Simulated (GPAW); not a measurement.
SiSe:

```
Si Se
1.0
     3.59520    0.00000    0.00000
    -1.79760    3.11353    0.00000
     0.00000    0.00000    3.59873
Si Se
1 1
Direct
  0.66667 0.33333 0.50000
  0.00000 0.00000 0.00000
```

The cell was built by a generator and needn't be a form met in nature.

```yaml
Program: GPAW 26.7.0
Task: relaxation of cell and atoms
Functional: BLYP
Potentials_or_basis: PAW data sets generated in the run's folder for this functional
Cutoff: 600 eV
Basis: pw
k_mesh: 7 × 7 × 6
Occupations: fermi-dirac, width 0.05 eV
Spin: no spin polarisation
```

At the start: pressure 6.0 GPa; volume 20.14 Å³/atom.

Question: Where does the relaxation end?

Answer: Over 8 steps the energy falls by 51.6 meV/atom and the volume is 23.27 Å³/atom (+15.6 %); space group P-6m2 (No. 187, to 0.05 Å).

Step by step:
```tsv
step	energy change (eV)	largest force (eV/Å)	pressure (GPa)	volume (Å³)
1	0.0000	0.0000	6.05	40.28
2	-0.0225	0.0000	5.01	40.95
3	-0.0902	0.0000	0.75	44.85
4	-0.0953	0.0000	-0.13	45.89
5	-0.0974	0.0000	-0.34	46.25
6	-0.1018	0.0000	-0.47	46.81
7	-0.1031	0.0000	-0.27	46.77
8	-0.1032	0.0000	-0.06	46.55
```

Final structure:
```cif
data_structure
_symmetry_space_group_name_H-M 'P 1'
_symmetry_Int_Tables_number 1
_cell_length_a 3.8313
_cell_length_b 3.8313
_cell_length_c 3.6618
_cell_angle_alpha 90.000
_cell_angle_beta 90.000
_cell_angle_gamma 120.000
_cell_volume 46.55
loop_
_atom_site_label
_atom_site_type_symbol
_atom_site_fract_x
_atom_site_fract_y
_atom_site_fract_z
_atom_site_occupancy
Si1 Si 0.66667 0.33333 0.50000 1
Se1 Se 0.00000 0.00000 0.00000 1
```

Caveat: the real-space grid changes only in steps as the cell moves; the volume moved by over 15 % at a fixed basis, so the end points are rough.

The BLYP cell relaxation behind this (2 atoms in its input) took 70 s of wall time on one thread of AMD EPYC 9R45 (Zen 5). The host was shared, so the time is rough.
